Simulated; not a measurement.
# BeSe (honeycomb monolayer type, one sheet): testing the settings of optics runs

Aim: run 2 optics inputs for BeSe (honeycomb monolayer type, one sheet) as typed, and read from each log whether it ends well.

Program: an electronic-structure code. Level of theory: plane waves, PAW; the settings change from run to run, as each input shows. These are calculated values, not measurements.

### Step 1. The starting structure

Symmetry: P-6m2, No. 187, hexagonal system. Conventional cell: a = 3.656 Å, b = 3.656 Å, c = 24.600 Å, α = 90.00°, β = 90.00°, γ = 120.00°. Around Be (site symmetry -6m2) lie 3 Se at 2.11 Å. Se (site symmetry -6m2) is surrounded by 3 Be at 2.11 Å.

Structure file:

```
Be Se
1.0
     3.65554    0.00000    0.00000
    -1.82777    3.16579    0.00000
     0.00000    0.00000   24.60000
Be Se
1 1
Direct
  0.33333 0.66667 0.33330
  0.66667 0.33333 0.33336
```

The cell was relaxed beforehand with r2SCAN; those runs aren't shown. The cell holds one sheet and vacuum, and is periodic in the plane alone; ε, where given, is a mean over the whole height of the cell, so ε₂ and ε₁ − 1 scale inversely with that height and aren't the sheet's own values.

For scale, an earlier run with the standard settings (PBE, 6×6×1, gaussian width 0.1 eV, scissors 0 eV) gave ε∞ 1.73 (xx, yy), 1.35 (zz); tallest peak of ε₂: 3.7 at 6.60 eV.

### Step 2. Input 1

Contents of input.yaml:

```yaml
crystal:
  lattice:
    - [3.6555428015, 0.0, 0.0]
    - [-1.8277714008, 3.1657929307, 0.0]
    - [0.0, 0.0, 24.6]
  atoms:
    - { symbol: Be, position: [0.3333333333, 0.6666666667, 0.3333037042] }
    - { symbol: Se, position: [0.6666666667, 0.3333333333, 0.3333629625] }
  periodic: [true, true, false]
kpoints:
  mp_grid: { grid: [6, 6, 1] }
hamiltonian:
  xc: lda
scf:
  occupations: { method: fixed }
output:
  optics:
    e_range: [2, 30]
    de: 0.05
    sigma: 0.15
    scissors: 1.5
    scheme: fermi_dirac
    bands: auto
    eta: 0.1
```

Started as:

```bash
$ dft run input.yaml --threads 2 --pin off --max-ram 29491MiB --backend cpu --events-out ev --progress --plain --runs-dir out
```

The log of the run:

```text
Error: YAML parse error: error: line 24 column 5: unknown field `eta`, expected one of e_range, de, sigma, scheme, scissors, drude_damping, nscf_kmesh, kdotp_interpolation, bands, direct_gap_floor, off_mesh_gap_check, smearing_carriers
  --> <input>:24:5
   |
22 |     scheme: fermi_dirac
23 |     bands: auto
24 |     eta: 0.1
   |     ^ unknown field `eta`, expected one of e_range, de, sigma, scheme, scissors, drude_damping, nscf_kmesh, kdotp_interpolation, bands, direct_gap_floor, off_mesh_gap_check, smearing_carriers
25 | checkpoint: { write: ck, compress: false, write_wavefunctions: false,…
   |
```

Wall time 0.02 s (2 threads of AMD EPYC 7R13 (Zen 3), shared host); peak memory 0.06 GiB.

Diagnosis: The program refused the input. Optics has no key eta. Cure: remove it; the width is sigma.

### Step 3. Input 2

input.yaml: that of step 2 with these lines changed.

```diff
@@ -12,3 +12,3 @@
 hamiltonian:
-  xc: lda
+  xc: pbe
 scf:
@@ -17,8 +17,7 @@
   optics:
-    e_range: [2, 30]
-    de: 0.05
-    sigma: 0.15
-    scissors: 1.5
+    e_range: [2, 10]
+    de: 0.1
+    sigma: -0.1
+    scissors: 2.5
     scheme: fermi_dirac
-    bands: auto
-    eta: 0.1
+    bands: scf
```

The log of the run:

```text
Error: invalid value for `output.optics.sigma`: must be finite and > 0; got -0.1 eV
```

Wall time 0.09 s (2 threads of AMD EPYC 7R13 (Zen 3), shared host); peak memory 0.13 GiB.

**Diagnosis.** Refused before any calculation. The broadening is negative. Cure: type a small positive width, such as 0.1 eV.

### Step 4. Summary

```tsv
input	settings	ended	fault	time
1	LDA, 6×6×1, fermi-dirac width 0.15 eV, scissors 1.5 eV	refused	optics has no key eta	0.02 s
2	PBE, 6×6×1, fermi-dirac width -0.1 eV, scissors 2.5 eV	refused	the broadening is negative	0.09 s
```

2 refused. No run passed without a fault or warning, so no result is quoted.
